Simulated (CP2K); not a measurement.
# TeCl2O (TeOCl2): a first try and a second

Aim: energy and forces of TeCl2O (TeOCl2) at GFN2-xTB.

Program for the calculation: CP2K 2026.2.

6 further runs of the same task are left out: 4 that didn't finish, 2 set aside as unsound or not needed.

### Step 1. The molecule

The species is TeCl2O (4 atoms), meant as a singlet with charge 0. SMILES: `O=[Te](Cl)Cl`. Geometry: a GFN2-xTB relaxation, a rough one for these elements and not checked as a minimum.

Bond lengths: Te1–O2 1.762 Å, Te1–Cl3 2.325 Å, Te1–Cl4 2.325 Å. Angles: O2–Te1–Cl3 99.9°, O2–Te1–Cl4 99.9°, Cl3–Te1–Cl4 96.0°.

### Step 2. Try one

File gas.inp:

```
&FORCE_EVAL
  METHOD QS
  &DFT
    CHARGE 0
    MULTIPLICITY 1
    # Quickstep
    &QS
      METHOD XTB
      EPS_DEFAULT 1.0E-10
      &XTB
        GFN_TYPE TBLITE
        &TBLITE
          METHOD GFN2
        &END TBLITE
        CHECK_ATOMIC_CHARGES F
      &END XTB
    &END QS
    # isolated system
    &POISSON
      PERIODIC NONE
      POISSON_SOLVER ANALYTIC
    &END POISSON
    &SCF
      SCF_GUESS ATOMIC
      EPS_SCF 1.0E-06
      MAX_SCF 150
      ADDED_MOS 8
      &DIAGONALIZATION
        ALGORITHM STANDARD
      &END DIAGONALIZATION
      &MIXING
        METHOD DIRECT_P_MIXING
        ALPHA 0.4
      &END MIXING
    &END SCF
    &PRINT
      &MOMENTS
        PERIODIC F
        REFERENCE COM
        MAX_MOMENT 1
      &END MOMENTS
      &MO ON
        ENERGIES T
        OCCUPATION_NUMBERS T
        NDIGITS 6
        &EACH
          QS_SCF 0
        &END EACH
        ADD_LAST NUMERIC
      &END MO
      &HIRSHFELD OFF
      &END HIRSHFELD
    &END PRINT
  &END DFT
  # atoms, cell and kinds
  &SUBSYS
    &CELL
      ABC [Ang] 18.6 19.5 17.2
      PERIODIC NONE
    &END CELL
    &COORD
      UNIT bohr
      Te     0.2482344     0.0049889     1.4693754
      O      3.2064117    -0.0527423    -0.0563894
      Cl    -1.6734659     3.2891250    -0.7266942
      Cl    -1.7811803    -3.2413716    -0.6862918
    &END COORD
    &TOPOLOGY
      &CENTER_COORDINATES
      &END CENTER_COORDINATES
    &END TOPOLOGY
  &END SUBSYS
  &PRINT
    &FORCES ON
    &END FORCES
  &END PRINT
&END FORCE_EVAL

&GLOBAL
  PROJECT gas
  RUN_TYPE ENERGY_FORCE
  PRINT_LEVEL MEDIUM
&END GLOBAL
```

Started as:

```console
$ OMP_NUM_THREADS=1 cp2k.psmp -i gas.inp -o gas.out
```

What it wrote:

```text
*******************************************************************************
 *   ___                                                                       *
 *  /   \                                                                      *
 * [ABORT]                                                                     *
 *  \___/                            Unknown unit: Ang                         *
 *    |                                                                        *
 *  O/|                                                                        *
 * /| |                                                                        *
 * / \                                                   common/cp_units.F:384 *
 *******************************************************************************

 ===== Routine Calling Stack =====

            6 val_create_parsing
            5 section_vals_parse
            4 section_vals_parse
            3 section_vals_parse
            2 section_vals_parse
            1 read_input
```

Wall time 0.83 s (1 thread of Intel Xeon 6975P-C (Granite Rapids), shared host); peak memory 0.16 GiB.

### Step 3. Reading the log

The input was rejected.

The log says `\___/                            Unknown unit: Ang`. Cause: the input holds a word that the program doesn't know.

### Step 4. Try two

File qs.inp:

```
&GLOBAL
 PROJECT_NAME qs
 RUN_TYPE ENERGY_FORCE
 PRINT_LEVEL MEDIUM
&END GLOBAL

&FORCE_EVAL
 METHOD QS
 &DFT
  CHARGE 0
  MULTIPLICITY 1
  &QS
   METHOD XTB
   EPS_DEFAULT 1.0E-10
   &XTB
    GFN_TYPE TBLITE
    &TBLITE
     METHOD GFN2
    &END TBLITE
    CHECK_ATOMIC_CHARGES F
   &END XTB
  &END QS
  &POISSON
   PERIODIC NONE
   POISSON_SOLVER ANALYTIC
  &END POISSON
  &SCF
   SCF_GUESS ATOMIC
   EPS_SCF 1.0E-06
   MAX_SCF 150
   ADDED_MOS 8
   MAX_DIIS 12
   &DIAGONALIZATION
    ALGORITHM STANDARD
   &END DIAGONALIZATION
   &MIXING
    METHOD DIRECT_P_MIXING
    ALPHA 0.4
   &END MIXING
  &END SCF
  &PRINT
   &MOMENTS
    PERIODIC F
    REFERENCE COM
    MAX_MOMENT 1
   &END MOMENTS
   &MO ON
    ENERGIES T
    OCCUPATION_NUMBERS T
    NDIGITS 6
    &EACH
     QS_SCF 0
    &END EACH
    ADD_LAST NUMERIC
   &END MO
   &HIRSHFELD OFF
   &END HIRSHFELD
  &END PRINT
 &END DFT
 &SUBSYS
  &CELL
   ABC [angstrom] 18.6 19.5 17.2
   PERIODIC NONE
  &END CELL
  &COORD
   UNIT bohr
   Te     0.2482344     0.0049889     1.4693754
   O      3.2064117    -0.0527423    -0.0563894
   Cl    -1.6734659     3.2891250    -0.7266942
   Cl    -1.7811803    -3.2413716    -0.6862918
  &END COORD
  &TOPOLOGY
   &CENTER_COORDINATES
   &END CENTER_COORDINATES
  &END TOPOLOGY
 &END SUBSYS
 &PRINT
  &FORCES ON
  &END FORCES
 &END PRINT
&END FORCE_EVAL
```

Started as:

```console
$ OMP_NUM_THREADS=1 cp2k.psmp qs.inp > qs.out
```

What it wrote:

```text
CP2K| version string:                                       CP2K version 2026.2
[...]
 GLOBAL| Method name                                                        CP2K
[...]
 GLOBAL| Run type                                                   ENERGY_FORCE
[...]
                             - Atoms:                                          4
[...]
                             - Spherical basis functions:                     31
[...]
 Number of electrons:                                                         26
[...]
  *** SCF run converged in    28 steps ***
[...]
  Fermi energy:                                                -0.33349873703598
[...]
 TB_DIPOLE| Moment [Debye]         -2.10036418       0.04356453       1.35965439
 TB_DIPOLE| Derivative [a.u.]       0.00000000       0.00000000       0.00000000
[...]
 ENERGY| Total FORCE_EVAL ( QS ) energy [hartree]            -16.308524781496207
 FORCES| Atomic forces [hartree/bohr]
 FORCES|   Atom     x               y               z               |f|
 FORCES|      1 -5.83458885E-06 -2.00916369E-05 -7.19113432E-05   7.48929741E-05
 FORCES|      2 -5.04344105E-06 -7.27102119E-06  2.58124055E-05   2.72870725E-05
 FORCES|      3 -6.49852008E-06 -3.91690158E-06  1.58352165E-05   1.75592415E-05
 FORCES|      4  1.73765500E-05  3.12795597E-05  3.02637211E-05   4.68641458E-05
 FORCES| Sum     4.59803365E-17 -1.47451495E-17 -8.67022925E-18
 FORCES| Total atomic force                                       4.90589814E-17
[...]
```

Run time: 0.9 s. Hardware: 1 thread of Intel Xeon 6975P-C (Granite Rapids), shared host; peak memory 0.19 GiB.

### Step 5. Outcome

Level: GFN2-xTB.

| quantity | value |
| --- | --- |
| total energy | -16.30852 Eh |
| dipole moment (from atomic charges alone) | 2.50 D |
| HOMO energy | -12.63 eV |
| LUMO energy | -8.18 eV |
| HOMO–LUMO gap | 4.45 eV |
| largest force on an atom | 0.004 eV/Å |

In words: The dipole comes from point charges on the atoms alone, without atomic dipoles, so it is partial.
